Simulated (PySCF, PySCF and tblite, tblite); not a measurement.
# C₁₄H₁₁FOS₂: conformers and averaged spectra, part 3 of 3

PySCF and tblite. Atoms count from 0. Earlier steps stand in the parts before.

## Step 10: Boltzmann average: properties at PBE0/6-31G*

The job: settings as JSON, then the geometry in Å.

```
{"job": {"study": "conf", "smiles": "Cc1ccc(-c2ccc(-c3cc(F)c(C)s3)o2)s1", "search": {"seed": 6272, "n_embed": 90, "ff_keep": 18, "window": 3.0, "nmax": 9, "temps": [150, 200, 250, 298.15, 400], "t_ref": 298.15, "order": 0.002}, "level": {"nmr": {"xc": "PBE0", "basis": "6-31G*"}}, "kind": "conf"}, "charge": 0, "multiplicity": 1}
C      6.129354    -1.123876    -0.228650
C      4.652224    -0.969898    -0.175179
C      3.696993    -1.939314    -0.220803
C      2.382951    -1.441211    -0.145956
C      2.335704    -0.076192    -0.042354
C      1.184702     0.763574     0.053201
C      1.070336     2.133098     0.159148
C     -0.303131     2.413710     0.218161
C     -0.951417     1.198887     0.145017
C     -2.339466     0.869475     0.159154
C     -3.417306     1.709804     0.253404
C     -4.630549     0.998355     0.234757
F     -5.824518     1.616774     0.315572
C     -4.517665    -0.357040     0.129347
C     -5.604990    -1.368693     0.084494
S     -2.842659    -0.794043     0.048405
O     -0.043917     0.199342     0.045074
S      3.935437     0.606221    -0.036916
H      6.541951    -0.588336    -1.083344
H      6.389667    -2.176093    -0.314376
H      6.591308    -0.718551     0.671251
H      3.928700    -2.986292    -0.306245
H      1.498976    -2.052225    -0.166237
H      1.880642     2.832725     0.189319
H     -0.762598     3.376446     0.302941
H     -3.355264     2.778077     0.332216
H     -6.568647    -0.868394     0.149626
H     -5.513132    -2.070129     0.913348
H     -5.563595    -1.938252    -0.843585
```

The program printed:

```text
conformer  sym    E(xTB)   E(DFT)   G(298.15 K)  weight  dipole/D
    1     Cs      0.000    0.100    0.092   0.2460    1.264
    2     Cs      0.314    0.000    0.000   0.2872    1.677
    3     Cs      0.401    0.101    0.084   0.2492    1.770
    4     Cs      0.888    0.190    0.165   0.2175    1.859

mean shielding (ppm) by class
class atoms           150 K      200 K      250 K   298.15 K      400 K
  0 C  0            178.491    178.491     178.49     178.49     178.49
  1 C  1             58.009     57.994     57.985      57.98     57.974
  2 C  2             76.432     76.435     76.437     76.438      76.44
  3 C  3             81.384     81.422     81.444     81.457     81.473
  4 C  4             64.305     64.325     64.336     64.343     64.351
  5 C  5              53.39     53.381     53.376     53.373      53.37
  6 C  6             91.307     91.341      91.36     91.372     91.385
  7 C  7             90.719     90.706       90.7     90.696     90.691
  8 C  8             54.684     54.693     54.697       54.7     54.703
  9 C  9             68.297     68.292      68.29     68.289     68.287
 10 C  10            91.095     91.084     91.079     91.076     91.073
 11 C  11            47.477     47.477     47.478     47.478     47.478
 12 F  12           326.372    326.376    326.378    326.379    326.381
 13 C  13            78.671     78.674     78.675     78.676     78.676
 14 C  14            183.67     183.67     183.67     183.67     183.67
 15 S  15           390.774    390.805    390.818    390.826    390.832
 16 O  16            92.216     92.177     92.156     92.143     92.127
 17 S  17           354.712    354.592    354.523    354.481    354.429
 18 H  18,19,20      29.911      29.91      29.91      29.91      29.91
 19 H  21            25.857     25.856     25.856     25.856     25.856
 20 H  22            25.473     25.476     25.478      25.48     25.481
 21 H  23             25.94     25.938     25.937     25.936     25.935
 22 H  24              25.9       25.9     25.899     25.899     25.899
 23 H  25            25.781      25.78      25.78      25.78     25.779
 24 H  26,27,28      30.072     30.072     30.072     30.072     30.072
```

Wall time 14 min (1 thread of Arm Neoverse N1, shared host). This counts the runs that the step sums up.

The search (ETKDG and KDG, MMFF94s, GFN2-xTB) embedded 90 structures, kept 4 distinct ones after the force field and 4 after xTB; 4 were carried on (window 3.0 kcal/mol at the search's own energies). Energies: PBE0/6-31G* with D3(BJ).

The conformers at 298 K:

```
no.  group  mirror pair  ΔE xTB  ΔE DFT    ΔG  weight (%)  μ (D)  S17–C4–C5–O16 (°)  O16–C8–C9–S15 (°)     A, B, C (GHz)
  1     Cs           no    0.00    0.10  0.09        24.6   1.26                180                180  1.17, 0.13, 0.12
  2     Cs           no    0.31    0.00  0.00        28.7   1.68                180                  0  1.19, 0.13, 0.12
  3     Cs           no    0.40    0.10  0.08        24.9   1.77                  0               -180  0.92, 0.14, 0.12
  4     Cs           no    0.89    0.19  0.17        21.8   1.86                  0                  0  0.92, 0.15, 0.13
```

Energies in kcal/mol. ΔG holds xTB vibrations and rotation, symmetry numbers and mirror pairs.

Weights (%) by temperature:

```
no.  150 K  200 K  250 K  298 K  400 K
  2   32.8   30.7   29.5   28.7   27.8
  3   24.8   24.9   24.9   24.9   24.8
  1   23.7   24.1   24.4   24.6   24.9
  4   18.8   20.3   21.2   21.8   22.5
```

Other ways of weighting, at the same temperature:

| scheme | 2 | 3 | 1 | 4 | mean μ (D) |
| --- | --- | --- | --- | --- | --- |
| DFT free energy | 29 | 25 | 25 | 22 | 1.64 |
| DFT energy, symmetry counted | 29 | 25 | 25 | 21 | 1.64 |
| DFT energy alone | 29 | 25 | 25 | 21 | 1.64 |
| xTB energy, symmetry counted | 25 | 22 | 43 | 10 | 1.54 |
| xTB free energy | 25 | 22 | 43 | 10 | 1.54 |
| lowest conformer only | 100 | 0 | 0 | 0 | 1.68 |
| equal weights | 25 | 25 | 25 | 25 | 1.64 |
| conformers found from three starts alone | 54 | 46 | 0 | 0 | 1.72 |

Shifts against references run at the same level (¹H TMS 32.41, ¹⁷O H2O 326.0, ¹⁹F CFCl3 192.5, ¹³C TMS 196.4 ppm of shielding), by class of atoms, at 298 K:

```csv
atoms,environment,no. 2,no. 3,no. 1,average
C11,aromatic carbon bearing fluorine,148.9,149.0,148.9,148.9
C5,substituted aromatic carbon next to the ring oxygen,142.6,143.5,143.2,143.0
C8,substituted aromatic carbon next to the ring oxygen,141.9,141.4,142.0,141.7
C1,substituted aromatic carbon next to the ring sulfur,138.0,138.8,138.1,138.4
C4,substituted aromatic carbon next to the ring sulfur,132.6,131.4,132.7,132.0
C9,substituted aromatic carbon next to the ring sulfur,127.6,128.6,128.7,128.1
C2,aromatic CH,120.0,119.9,120.0,120.0
C13,substituted aromatic carbon next to the ring sulfur,118.1,117.2,117.2,117.7
C3,aromatic CH,116.0,113.9,115.7,114.9
C7,aromatic CH,105.0,106.3,106.0,105.7
C10,aromatic CH,104.2,106.6,106.3,105.3
C6,aromatic CH,106.2,103.7,105.7,105.0
C0,methyl carbon on an aromatic ring,17.9,17.9,17.9,17.9
C14,methyl carbon on an aromatic ring,12.7,12.7,12.7,12.7
H22,hydrogen on an aromatic CH,7.03,6.84,7.00,6.93
H25,hydrogen on an aromatic CH,6.54,6.75,6.71,6.63
H21,hydrogen on an aromatic CH,6.54,6.58,6.54,6.56
H24,hydrogen on an aromatic CH,6.52,6.50,6.44,6.51
H23,hydrogen on an aromatic CH,6.45,6.51,6.38,6.48
"H18, H19, H20",hydrogen on a methyl carbon on an aromatic ring,2.50,2.51,2.50,2.50
"H26, H27, H28",hydrogen on a methyl carbon on an aromatic ring,2.34,2.34,2.34,2.34
F12,aryl fluorine,-133.8,-133.8,-133.9,-133.8
S17,aromatic ring sulfur,358 (σ),351 (σ),357 (σ),354 (σ)
S15,aromatic ring sulfur,388 (σ),395 (σ),394 (σ),391 (σ)
O16,aromatic ring oxygen,232.7,235.2,232.7,233.8
```

Effective distances for nuclear Overhauser effects, ⟨r⁻⁶⟩^(−1/6) over all pairs of two classes (Å): H21···H22 2.60; H23···H24 2.70; H22···H23 2.97; H24···H25 2.97; H18···H21 2.99; H22···H25 4.95.

## Step 11: Outcome

What follows sums up all 3 parts.

| quantity | value |
| --- | --- |
| conformers | 4; the first in weight is no. 2 (Cs), 29 % at 298 K |
| root-mean-square dipole | 1.65 D |
| averaged ¹³C shifts (PBE0/6-31G*) | 148.9, 143.0, 141.7, 138.4, 132.0, 128.1, 120.0, 117.7, 114.9, 105.7, 105.3, 105.0 ppm and more |
| averaged ¹H shifts (PBE0/6-31G*) | 6.93, 6.63, 6.56, 6.51, 6.48, 2.50, 2.34 ppm |
| averaged ¹⁹F shifts (PBE0/6-31G*) | -133.8 ppm |

What this shows: At 298 K conformer 2 holds 29 % of the ensemble (33 % at 150 K, 28 % at 400 K). Among conformers over 5 %, C10 differs by 2.4 ppm, while the average moves by 0.0 ppm from 150 to 400 K.
